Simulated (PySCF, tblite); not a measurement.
# C₂H₆Se₂: NMR shieldings, spin-spin couplings, relativistic core levels

Aim: compute the NMR shieldings, spin-spin couplings, relativistic core levels of C₂H₆Se₂ (`C[Se][Se]C`).

Programs: tblite 0.8.0 and PySCF 2.14.0, with routines of our own; each step states its level. All values are computed. Atoms count from 0.

### Step 1. The system as given

10 atoms, charge 0, multiplicity 1; geometry from: force field or distance geometry start.

### Step 2. Geometry optimisation with GFN2-xTB

What the job is given:

```
{"job": {"kind": "relax", "xc": "GFN2-xTB", "basis": "xTB"}, "charge": 0, "multiplicity": 1}
C      2.119800     0.007500     0.123700
Se     0.942900     1.512900     0.376300
Se    -1.312400     0.999900     0.685400
C     -2.077000    -0.192300    -0.613800
H      3.161500     0.351500    -0.022400
H      1.829900    -0.571700    -0.781200
H      2.161700    -0.686900     0.985300
H     -2.344400     0.282200    -1.570800
H     -1.437600    -1.074400    -0.857700
H     -3.035500    -0.624000    -0.200100
```

On the command line:

```sh
$ OMP_NUM_THREADS=1 python heavy_run.py task.json out
```

The driver reads the jobs from task.json and runs them one after another.

Standard output:

```text
step      E/eV     max force
  0    -372.45932    2.095
  1    -372.58389    0.788
  2    -372.62219    0.482
  3    -372.63796    0.443
  4    -372.67106    0.581
  5    -372.69128    0.565
  6    -372.72669    0.516
  7    -372.76816    0.650
  8    -372.81258    0.671
  9    -372.84545    0.530
 10    -372.86627    0.425
 11    -372.88528    0.411
 12    -372.91732    0.433
 13    -372.93932    0.273
 14    -372.94623    0.187
 15    -372.95098    0.149
 16    -372.95254    0.117
 17    -372.95393    0.086
 18    -372.95464    0.066
 19    -372.95490    0.041
 20    -372.95501    0.036
 21    -372.95511    0.023
 22    -372.95519    0.028
 23    -372.95525    0.025
 24    -372.95529    0.018
 25    -372.95532    0.014
 26    -372.95534    0.015
 27    -372.95536    0.017
 28    -372.95540    0.020
 29    -372.95547    0.027
 30    -372.95559    0.033
 31    -372.95575    0.039
 32    -372.95592    0.044
 33    -372.95613    0.049
 34    -372.95647    0.064
 35    -372.95697    0.084
 36    -372.95761    0.088
 37    -372.95825    0.067
 38    -372.95872    0.056
 39    -372.95903    0.053
 40    -372.95916    0.080
 41    -372.95944    0.032
 42    -372.95957    0.017
 43    -372.95965    0.016
 44    -372.95966    0.015
 45    -372.95969    0.011
 46    -372.95970    0.009
```

Step by step: (not every step is listed)

```csv
step,energy from step 0 (eV),largest force (eV/Å)
0,0.0000,2.0945
1,-0.1246,0.7877
2,-0.1629,0.4822
3,-0.1786,0.4434
4,-0.2117,0.5811
5,-0.2320,0.5647
6,-0.2674,0.5164
7,-0.3088,0.6496
8,-0.3533,0.6710
11,-0.4260,0.4107
14,-0.4869,0.1868
17,-0.4946,0.0857
20,-0.4957,0.0356
23,-0.4959,0.0255
26,-0.4960,0.0146
29,-0.4962,0.0266
32,-0.4966,0.0440
35,-0.4977,0.0842
38,-0.4994,0.0562
41,-0.5001,0.0318
42,-0.5002,0.0172
43,-0.5003,0.0164
44,-0.5003,0.0153
45,-0.5004,0.0108
46,-0.5004,0.0093
```

Distances of close pairs at the start and the end, largest changes first:

```csv
bond,before (Å),after (Å),change (Å)
Se2–C3,1.922,1.973,+0.051
C0–Se1,1.927,1.972,+0.044
C3–H9,1.130,1.086,-0.044
Se1–Se2,2.333,2.292,-0.042
C3–H8,1.116,1.086,-0.030
C0–H5,1.113,1.086,-0.026
C0–H6,1.107,1.086,-0.021
C0–H4,1.107,1.086,-0.021
```

The final coordinates are the input of the step that follows.

### Step 3. Vibrational analysis with GFN2-xTB

What the job is given:

```
{"job": {"kind": "ir", "xc": "GFN2-xTB", "basis": "xTB"}, "charge": 0, "multiplicity": 1}
C      2.031369    -0.002412     0.112646
Se     0.752049     1.493698     0.000953
Se    -1.096083     0.535407     0.959488
C     -1.992420    -0.212966    -0.630438
H      3.000839     0.383737    -0.186478
H      1.722912    -0.798827    -0.558952
H      2.069823    -0.360171     1.137395
H     -2.090781     0.566945    -1.379685
H     -1.416104    -1.047788    -1.019477
H     -2.972720    -0.552969    -0.310821
```

Standard output:

```text
mode    cm-1     km/mol
  1      63.0      1.83
  2      95.4      0.01
  3      99.9      0.17
  4     154.4      0.35
  5     160.9      0.44
  6     268.6      0.52
  7     541.3     48.38
  8     543.3     24.09
  9     856.2     58.23
 10     860.5      5.13
 11     868.1      5.82
 12     873.6      8.70
 13    1276.8      7.41
 14    1277.7      7.22
 15    1428.7      7.54
 16    1429.2      6.72
 17    1433.9      7.17
 18    1434.1      6.07
 19    3014.5      2.12
 20    3014.7      4.88
 21    3027.3      8.16
 22    3028.2      8.20
 23    3039.2      7.24
 24    3040.2      8.06
```

Hardware: 1 thread of Arm Neoverse V2, shared host.

The strongest bands and the atoms that carry them (share of the mass-weighted mode):

```csv
cm⁻¹,km/mol,atoms
541,48.4,"C3 59 %, Se2 13 %, C0 13 %"
543,24.1,"C0 59 %, C3 13 %, Se1 13 %"
856,58.2,"H9 25 %, H4 25 %"
874,8.7,"H5 27 %, H8 20 %, H6 19 %, H7 14 %"
1429,7.5,"H7 44 %, H9 30 %, H8 12 %"
3027,8.2,"H6 62 %, H5 22 %"
3028,8.2,"H7 58 %, H8 23 %"
3040,8.1,H4 83 %
```

### Step 4. Optimising the geometry at PBE0-D3(BJ)/def2-SVP

What the job is given:

```
{"job": {"xc": "PBE0", "basis": "def2-SVP", "d3": "d3bj", "grid": 1, "maxiter": 30, "shake": 0.01, "kind": "geom"}, "charge": 0, "multiplicity": 1}
C      2.051780    -0.027970     0.116830
Se     0.746370     1.489170    -0.001200
Se    -1.116280     0.533090     0.950840
C     -1.959190    -0.210710    -0.633960
H      2.998030     0.377060    -0.197030
H      1.719000    -0.794010    -0.561340
H      2.079400    -0.362170     1.137640
H     -2.075320     0.572400    -1.384740
H     -1.417930    -1.042380    -1.000130
H     -2.975420    -0.555400    -0.300800
```

Standard output:

```text
step   0  E = -4881.63544250  max force = 0.030635
step   1  E = -4881.63874445  max force = 0.005401
step   2  E = -4881.63896585  max force = 0.001389
step   3  E = -4881.63898744  max force = 0.000247
step   4  E = -4881.63900332  max force = 0.000795
step   5  E = -4881.63902216  max force = 0.001188
step   6  E = -4881.63903497  max force = 0.000753
step   7  E = -4881.63904064  max force = 0.000128
optimisation converged
```

Run time: 43 s. Hardware: 1 thread of Arm Neoverse V2, shared host; peak memory 0.56 GiB.

The steps of the relaxation:

```csv
step,energy from step 0 (eV),largest force component (eV/Å)
0,0.0000,1.5753
1,-0.0899,0.2777
2,-0.0959,0.0714
3,-0.0965,0.0127
4,-0.0969,0.0409
5,-0.0974,0.0611
6,-0.0978,0.0387
7,-0.0979,0.0066
```

Distances of close pairs at the start and the end, largest changes first:

```csv
bond,before (Å),after (Å),change (Å)
C0–Se1,2.005,1.950,-0.055
C3–H8,1.058,1.097,+0.040
C0–H4,1.076,1.100,+0.024
C3–H9,1.124,1.100,-0.023
C0–H6,1.074,1.097,+0.023
C0–H5,1.076,1.097,+0.022
Se1–Se2,2.300,2.314,+0.014
Se2–C3,1.943,1.950,+0.007
```

The final coordinates are the input of the step that follows.

```csv
at the end point,value
point group (found at 0.08 Å tolerance),C2
"rotational constants (GHz, main isotopes)","5.210, 1.462, 1.413"
dipole moment (D),1.86
```

### Step 5. NMR shieldings: PBE0/pcJ-1 Se:dyall-v2z, spin–orbit

What the job is given:

```
{"job": {"kind": "hnmr", "xc": "PBE0", "basis": {"default": "pcJ-1", "Se": "dyall-v2z"}, "rel": "so"}, "charge": 0, "multiplicity": 1}
C      2.007186     0.020872    -0.007942
Se     0.758573     1.517940     0.045673
Se    -1.064931     0.507003     1.049898
C     -1.964970    -0.228523    -0.516210
H      2.935611     0.408006    -0.453903
H      1.613816    -0.790006    -0.634146
H      2.208891    -0.341413     1.007753
H     -2.198232     0.573529    -1.227410
H     -1.347237    -0.999332    -0.994184
H     -2.899206    -0.681690    -0.152364
```

Method: PBE0/pcJ-1 Se:dyall-v2z GIAO NMR shielding, X2C with spin-orbit coupling, screened-nuclear two-electron part, Gaussian nuclei, gas phase.

Standard output:

```text
spin-free SCF
coarse grid: 39856 points
cycle   1  E = -4939.0329530144  dE = -3.315e-02  |g| = 3.590e-01  |ddm| = 2.637e+00
cycle   2  E = -4939.0353738760  dE = -2.421e-03  |g| = 2.462e-01  |ddm| = 3.755e-01
cycle   3  E = -4939.0449527085  dE = -9.579e-03  |g| = 1.022e-01  |ddm| = 2.034e-01
cycle   4  E = -4939.0472358970  dE = -2.283e-03  |g| = 2.294e-02  |ddm| = 1.077e-01
cycle   5  E = -4939.0473949553  dE = -1.591e-04  |g| = 3.872e-03  |ddm| = 3.242e-02
cycle   6  E = -4939.0473971134  dE = -2.158e-06  |g| = 8.193e-04  |ddm| = 3.053e-03
final grid: 80800 points
cycle   7  E = -4939.0475852668  dE = -1.110e-07  |g| = 1.266e-03  |ddm| = 1.387e-03
cycle   8  E = -4939.0475851135  dE =  1.533e-07  |g| = 1.224e-03  |ddm| = 1.517e-03
cycle   9  E = -4939.0475854322  dE = -3.186e-07  |g| = 2.678e-04  |ddm| = 1.092e-03
cycle  10  E = -4939.0475854487  dE = -1.659e-08  |g| = 1.388e-04  |ddm| = 2.851e-04
cycle  11  E = -4939.0475854506  dE = -1.816e-09  |g| = 3.032e-06  |ddm| = 7.452e-05
converged SCF energy = -4939.0475854506
two-component SCF
cycle   1  E = -4938.9369259338  dE = -4.939e+03  |FDS-SDF| = 2.751e+01
cycle   2  E = -4939.1761338994  dE = -2.392e-01  |FDS-SDF| = 1.240e-01
cycle   3  E = -4939.1763965841  dE = -2.627e-04  |FDS-SDF| = 5.745e-03
cycle   4  E = -4939.1764250145  dE = -2.843e-05  |FDS-SDF| = 2.799e-03
cycle   5  E = -4939.1764301368  dE = -5.122e-06  |FDS-SDF| = 1.707e-03
cycle   6  E = -4939.1764327060  dE = -2.569e-06  |FDS-SDF| = 3.335e-04
cycle   7  E = -4939.1764328938  dE = -1.878e-07  |FDS-SDF| = 1.863e-04
cycle   8  E = -4939.1764329117  dE = -1.782e-08  |FDS-SDF| = 5.399e-05
converged, E = -4939.1764329117

Field gradients (au) and densities at the nuclei (bohr^-3)
atom        Vxx        Vyy        Vzz        centre      nuclear mean
  0 C     -0.0986    -0.1370     0.2356        125.785        125.783
  1 Se     1.8132     5.2017    -7.0150      36604.478      36556.228
  2 Se     1.8114     5.2020    -7.0135      36604.479      36556.229
  3 C     -0.0988    -0.1371     0.2359        125.785        125.783
  4 H     -0.1355    -0.1486     0.2841          0.467          0.467
  5 H     -0.1402    -0.1481     0.2883          0.471          0.471
  6 H     -0.1400    -0.1473     0.2872          0.470          0.470
  7 H     -0.1399    -0.1473     0.2872          0.470          0.470
  8 H     -0.1404    -0.1481     0.2885          0.471          0.471
  9 H     -0.1356    -0.1486     0.2842          0.467          0.467
without picture change
  1 Se                          -7.2412                     58353.488
  2 Se                          -7.2397                     58353.489

Core orbital energies (eV)
atom   shell        mean    spread
  1 Se 1s       -12551.149   0.000
  1 Se 2s        -1627.423   0.000
  1 Se 3s         -222.004   0.000
  1 Se 4s          -20.285   0.000
  1 Se 2p1/2     -1458.171   0.000
  1 Se 2p3/2     -1416.547   0.069
  1 Se 3p1/2      -163.731   0.000
  1 Se 3p3/2      -157.760   0.243
  1 Se 3d3/2       -57.342   0.286
  1 Se 3d5/2       -56.438   0.368
  2 Se 1s       -12551.149   0.000
  2 Se 2s        -1627.423   0.000
  2 Se 3s         -222.004   0.000
  2 Se 4s          -20.284   0.000
  2 Se 2p1/2     -1458.171   0.000
  2 Se 2p3/2     -1416.547   0.069
  2 Se 3p1/2      -163.731   0.000
  2 Se 3p3/2      -157.760   0.243
  2 Se 3d3/2       -57.342   0.286
  2 Se 3d5/2       -56.438   0.368

Shielding tensors (ppm)
atom      isotropic    diamagn.    paramagn.     s11        s22        s33       span
  0 C       176.63      248.82      -72.19     149.61     181.16     199.13      49.52
  1 Se     1749.38     2873.63    -1124.25    1357.00    1655.28    2235.85     878.85
  2 Se     1752.56     2873.64    -1121.08    1365.57    1655.99    2236.13     870.56
  3 C       176.47      248.83      -72.36     148.88     181.51     199.01      50.12
  4 H        29.22       28.77        0.45      22.65      25.66      39.37      16.72
  5 H        28.75       29.60       -0.84      22.73      27.32      36.21      13.48
  6 H        28.77       29.00       -0.23      23.23      26.34      36.76      13.53
  7 H        28.80       28.95       -0.15      23.21      26.45      36.74      13.53
  8 H        28.72       29.57       -0.85      22.76      27.20      36.20      13.44
  9 H        29.21       28.78        0.43      22.63      25.65      39.35      16.72
```

It took 2.9 min on 1 thread of Arm Neoverse V2, shared host; peak memory 1.7 GiB.

From this job:

```csv
quantity,value
energy from spin-orbit coupling,-0.1288 Eh
```

### Step 6. Spin-spin couplings: PBE0/pcJ-1 Se:dyall-v2z, spin–orbit

Settings changed since step 5:

```diff
@@ -1,2 +1,2 @@
-{"job": {"kind": "hnmr", "xc": "PBE0", "basis": {"default": "pcJ-1", "Se": "dyall-v2z"}, "rel": "so"}, "charge": 0, "multiplicity": 1}
+{"job": {"kind": "hj", "xc": "PBE0", "basis": {"default": "pcJ-1", "Se": "dyall-v2z"}, "rel": "so", "atoms": [1]}, "charge": 0, "multiplicity": 1}
 C      2.007186     0.020872    -0.007942
```

Level: PBE0/pcJ-1 Se:dyall-v2z indirect spin-spin coupling, X2C with spin-orbit coupling, screened-nuclear two-electron part, Gaussian nuclei, gas phase.

Standard output:

```text
spin-free SCF
coarse grid: 39856 points
cycle   1  E = -4939.0329530144  dE = -3.315e-02  |g| = 3.590e-01  |ddm| = 2.637e+00
cycle   2  E = -4939.0353738760  dE = -2.421e-03  |g| = 2.462e-01  |ddm| = 3.755e-01
cycle   3  E = -4939.0449527085  dE = -9.579e-03  |g| = 1.022e-01  |ddm| = 2.034e-01
cycle   4  E = -4939.0472358970  dE = -2.283e-03  |g| = 2.294e-02  |ddm| = 1.077e-01
cycle   5  E = -4939.0473949553  dE = -1.591e-04  |g| = 3.872e-03  |ddm| = 3.242e-02
cycle   6  E = -4939.0473971134  dE = -2.158e-06  |g| = 8.193e-04  |ddm| = 3.053e-03
final grid: 80800 points
cycle   7  E = -4939.0475852668  dE = -1.110e-07  |g| = 1.266e-03  |ddm| = 1.387e-03
cycle   8  E = -4939.0475851135  dE =  1.533e-07  |g| = 1.224e-03  |ddm| = 1.517e-03
cycle   9  E = -4939.0475854322  dE = -3.186e-07  |g| = 2.678e-04  |ddm| = 1.092e-03
cycle  10  E = -4939.0475854487  dE = -1.659e-08  |g| = 1.388e-04  |ddm| = 2.851e-04
cycle  11  E = -4939.0475854506  dE = -1.816e-09  |g| = 3.032e-06  |ddm| = 7.452e-05
converged SCF energy = -4939.0475854506
two-component SCF
cycle   1  E = -4938.9369259338  dE = -4.939e+03  |FDS-SDF| = 2.751e+01
cycle   2  E = -4939.1761338994  dE = -2.392e-01  |FDS-SDF| = 1.240e-01
cycle   3  E = -4939.1763965841  dE = -2.627e-04  |FDS-SDF| = 5.745e-03
cycle   4  E = -4939.1764250145  dE = -2.843e-05  |FDS-SDF| = 2.799e-03
cycle   5  E = -4939.1764301368  dE = -5.122e-06  |FDS-SDF| = 1.707e-03
cycle   6  E = -4939.1764327060  dE = -2.569e-06  |FDS-SDF| = 3.335e-04
cycle   7  E = -4939.1764328938  dE = -1.878e-07  |FDS-SDF| = 1.863e-04
cycle   8  E = -4939.1764329117  dE = -1.782e-08  |FDS-SDF| = 5.399e-05
converged, E = -4939.1764329117

Indirect spin-spin couplings
  i        j     bonds      J/Hz   K/1e19 T2/J   anisotropy/Hz
  1  77Se   0  13C    1     -104.20     -180.03        93.7
  1  77Se   2  77Se   1       71.18      161.47      -607.6
  1  77Se   3  13C    2        5.56        9.61        27.0
  1  77Se   4   1H    2       46.19       20.07       -23.5
  1  77Se   5   1H    2        5.10        2.22        24.9
  1  77Se   6   1H    2        5.59        2.43        25.4
  1  77Se   7   1H    3       -4.71       -2.05         7.5
  1  77Se   8   1H    3        8.43        3.66        -4.4
  1  77Se   9   1H    3       -0.21       -0.09        34.1
```

Run time: 2.5 min. Hardware: 1 thread of Arm Neoverse V2, shared host; peak memory 1.2 GiB.

Key values:

```csv
quantity,value
energy from spin-orbit coupling,-0.1288 Eh
```

### Step 7. Relativistic core levels: PBE0/pcJ-1 Se:dyall-v2z, spin–orbit

Settings changed since step 6:

```diff
@@ -1,2 +1,2 @@
-{"job": {"kind": "hj", "xc": "PBE0", "basis": {"default": "pcJ-1", "Se": "dyall-v2z"}, "rel": "so", "atoms": [1]}, "charge": 0, "multiplicity": 1}
+{"job": {"kind": "hxps", "xc": "PBE0", "basis": {"default": "pcJ-1", "Se": "dyall-v2z"}, "rel": "so", "holes": [[1, "3d"]]}, "charge": 0, "multiplicity": 1}
 C      2.007186     0.020872    -0.007942
```

Level: PBE0/pcJ-1 Se:dyall-v2z core ionisation, delta-SCF with one localised hole, X2C with spin-orbit coupling, screened-nuclear two-electron part, Gaussian nuclei, gas phase.

Standard output:

```text
spin-free SCF
coarse grid: 39856 points
cycle   1  E = -4939.0329530144  dE = -3.315e-02  |g| = 3.590e-01  |ddm| = 2.637e+00
cycle   2  E = -4939.0353738760  dE = -2.421e-03  |g| = 2.462e-01  |ddm| = 3.755e-01
cycle   3  E = -4939.0449527085  dE = -9.579e-03  |g| = 1.022e-01  |ddm| = 2.034e-01
cycle   4  E = -4939.0472358970  dE = -2.283e-03  |g| = 2.294e-02  |ddm| = 1.077e-01
cycle   5  E = -4939.0473949553  dE = -1.591e-04  |g| = 3.872e-03  |ddm| = 3.242e-02
cycle   6  E = -4939.0473971134  dE = -2.158e-06  |g| = 8.193e-04  |ddm| = 3.053e-03
final grid: 80800 points
cycle   7  E = -4939.0475852668  dE = -1.110e-07  |g| = 1.266e-03  |ddm| = 1.387e-03
cycle   8  E = -4939.0475851135  dE =  1.533e-07  |g| = 1.224e-03  |ddm| = 1.517e-03
cycle   9  E = -4939.0475854322  dE = -3.186e-07  |g| = 2.678e-04  |ddm| = 1.092e-03
cycle  10  E = -4939.0475854487  dE = -1.659e-08  |g| = 1.388e-04  |ddm| = 2.851e-04
cycle  11  E = -4939.0475854506  dE = -1.816e-09  |g| = 3.032e-06  |ddm| = 7.452e-05
converged SCF energy = -4939.0475854506
two-component SCF
cycle   1  E = -4938.9369259338  dE = -4.939e+03  |FDS-SDF| = 2.751e+01
cycle   2  E = -4939.1761338994  dE = -2.392e-01  |FDS-SDF| = 1.240e-01
cycle   3  E = -4939.1763965841  dE = -2.627e-04  |FDS-SDF| = 5.745e-03
cycle   4  E = -4939.1764250145  dE = -2.843e-05  |FDS-SDF| = 2.799e-03
cycle   5  E = -4939.1764301368  dE = -5.122e-06  |FDS-SDF| = 1.707e-03
cycle   6  E = -4939.1764327060  dE = -2.569e-06  |FDS-SDF| = 3.335e-04
cycle   7  E = -4939.1764328938  dE = -1.878e-07  |FDS-SDF| = 1.863e-04
cycle   8  E = -4939.1764329117  dE = -1.782e-08  |FDS-SDF| = 5.399e-05
converged, E = -4939.1764329117

Field gradients (au) and densities at the nuclei (bohr^-3)
atom        Vxx        Vyy        Vzz        centre      nuclear mean
  0 C     -0.0986    -0.1370     0.2356        125.785        125.783
  1 Se     1.8132     5.2017    -7.0150      36604.478      36556.228
  2 Se     1.8114     5.2020    -7.0135      36604.479      36556.229
  3 C     -0.0988    -0.1371     0.2359        125.785        125.783
  4 H     -0.1355    -0.1486     0.2841          0.467          0.467
  5 H     -0.1402    -0.1481     0.2883          0.471          0.471
  6 H     -0.1400    -0.1473     0.2872          0.470          0.470
  7 H     -0.1399    -0.1473     0.2872          0.470          0.470
  8 H     -0.1404    -0.1481     0.2885          0.471          0.471
  9 H     -0.1356    -0.1486     0.2842          0.467          0.467
without picture change
  1 Se                          -7.2412                     58353.488
  2 Se                          -7.2397                     58353.489

Core orbital energies (eV)
atom   shell        mean    spread
  1 Se 1s       -12551.149   0.000
  1 Se 2s        -1627.423   0.000
  1 Se 3s         -222.004   0.000
  1 Se 4s          -20.285   0.000
  1 Se 2p1/2     -1458.171   0.000
  1 Se 2p3/2     -1416.547   0.069
  1 Se 3p1/2      -163.731   0.000
  1 Se 3p3/2      -157.760   0.243
  1 Se 3d3/2       -57.342   0.286
  1 Se 3d5/2       -56.438   0.368
  2 Se 1s       -12551.149   0.000
  2 Se 2s        -1627.423   0.000
  2 Se 3s         -222.004   0.000
  2 Se 4s          -20.284   0.000
  2 Se 2p1/2     -1458.171   0.000
  2 Se 2p3/2     -1416.547   0.069
  2 Se 3p1/2      -163.731   0.000
  2 Se 3p3/2      -157.760   0.243
  2 Se 3d3/2       -57.342   0.286
  2 Se 3d5/2       -56.438   0.368

hole in 3d5/2 of atom 1
cycle   1  E = -4936.5621730902  dE = -4.937e+03  |FDS-SDF| = 2.085e+00
cycle   2  E = -4936.5406166596  dE =  2.156e-02  |FDS-SDF| = 2.325e+00
cycle   3  E = -4936.9221745446  dE = -3.816e-01  |FDS-SDF| = 1.377e-01
cycle   4  E = -4936.9232337620  dE = -1.059e-03  |FDS-SDF| = 9.804e-02
cycle   5  E = -4936.9246705979  dE = -1.437e-03  |FDS-SDF| = 1.016e-02
cycle   6  E = -4936.9248329595  dE = -1.624e-04  |FDS-SDF| = 9.868e-03
cycle   7  E = -4936.9249981037  dE = -1.651e-04  |FDS-SDF| = 1.263e-02
cycle   8  E = -4936.9246366977  dE =  3.614e-04  |FDS-SDF| = 5.609e-03
cycle   9  E = -4936.9246635390  dE = -2.684e-05  |FDS-SDF| = 4.888e-03
cycle  10  E = -4936.9246627848  dE =  7.542e-07  |FDS-SDF| = 4.787e-03
cycle  11  E = -4936.9246252422  dE =  3.754e-05  |FDS-SDF| = 2.728e-03
...
cycle  20  E = -4936.9246212196  dE = -1.872e-07  |FDS-SDF| = 6.193e-04
cycle  21  E = -4936.9246216095  dE = -3.899e-07  |FDS-SDF| = 7.247e-04
cycle  22  E = -4936.9246215753  dE =  3.415e-08  |FDS-SDF| = 7.265e-04
cycle  23  E = -4936.9246223901  dE = -8.148e-07  |FDS-SDF| = 9.291e-04
cycle  24  E = -4936.9246210014  dE =  1.389e-06  |FDS-SDF| = 5.540e-04
cycle  25  E = -4936.9246210868  dE = -8.538e-08  |FDS-SDF| = 5.253e-04
cycle  26  E = -4936.9246212958  dE = -2.090e-07  |FDS-SDF| = 5.744e-04
cycle  27  E = -4936.9246206091  dE =  6.867e-07  |FDS-SDF| = 2.419e-04
cycle  28  E = -4936.9246207176  dE = -1.085e-07  |FDS-SDF| = 2.641e-04
cycle  29  E = -4936.9246206852  dE =  3.241e-08  |FDS-SDF| = 2.477e-04
converged, E = -4936.9246206852

Core binding energies (eV)
atom   line    delta-SCF   -orbital   splitting
  1 Se 3d5/2      61.174      56.44     0.904
```

Wall time 3.6 min (1 thread of Arm Neoverse V2, shared host); peak memory 1.4 GiB.

From this job:

```csv
quantity,value
energy from spin-orbit coupling,-0.1288 Eh
```

(Continued in part 2 of 3.)
